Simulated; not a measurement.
Write a Python script for the program through its Python package that makes a single point in a Gaussian basis of C3H3FO3, SMILES O=C1OCC(F)O1. Level of theory: PBE0-DH, 6-31G* basis, multiplicity 1.

```xyz
10

O    -2.4449   -0.7100   -0.7800
C    -1.3643   -0.3774   -0.4483
O    -0.6709   -1.0740    0.4641
C     0.7537   -0.5440    0.4397
C     0.4831    0.7975   -0.1591
F     0.1571    1.7097    0.8287
O    -0.6158    0.6613   -0.9672
H     1.1416   -0.5079    1.4438
H     1.2896   -1.1860   -0.1554
H     1.3539    1.1795   -0.6633
```

The script, `energy_c3h3fo3.py`:
```python
import logging
import sys

import dft as az
from ase import Atoms

logging.basicConfig(stream=sys.stdout, format='%(name)s: %(message)s')
log = logging.getLogger('dft_job')
log.setLevel(logging.INFO)


def main() -> None:
    atoms = Atoms(['O', 'C', 'O', 'C', 'C', 'F', 'O', 'H', 'H', 'H'], positions=[
        [-2.4449, -0.71, -0.78],
        [-1.3643, -0.3774, -0.4483],
        [-0.6709, -1.074, 0.4641],
        [0.7537, -0.544, 0.4397],
        [0.4831, 0.7975, -0.1591],
        [0.1571, 1.7097, 0.8287],
        [-0.6158, 0.6613, -0.9672],
        [1.1416, -0.5079, 1.4438],
        [1.2896, -1.186, -0.1554],
        [1.3539, 1.1795, -0.6633],
    ])
    molecule = az.Crystal.molecule_from_ase(atoms)

    setup = (
        molecule.calculation()
        .basis(gaussian='6-31G*')
        .functional(az.LibraryFunctional('PBE0-DH'))
    )
    res = setup.run(threads=1)
    summary = res.report

    for key in ('converged', 'free_energy_ev', 'reference_energy_ev', 'n_frozen', 'n_occupied', 'n_virtual'):
        log.info(f'{key:22s} {summary[key]}')


if __name__ == '__main__':
    main()
```

```console
$ python energy_c3h3fo3.py
dft_job: converged              True
dft_job: free_energy_ev         -12003.482365274202
dft_job: reference_energy_ev    -11998.950234345488
dft_job: n_frozen               7
dft_job: n_occupied             [20, 20]
dft_job: n_virtual              [84, 84]
```

Reading the output:
- Total energies depend on the basis set; only differences at equal settings carry meaning.
- The geometry is a force-field or estimated start, not a minimum of this method, and the basis set is short of its limit.
- For a double hybrid the total adds scaled second-order correlation to the self-consistent reference.
- Timing: 6 s on 1 thread of Arm Neoverse V2, with other jobs on the host, peak memory 0.29 GiB.
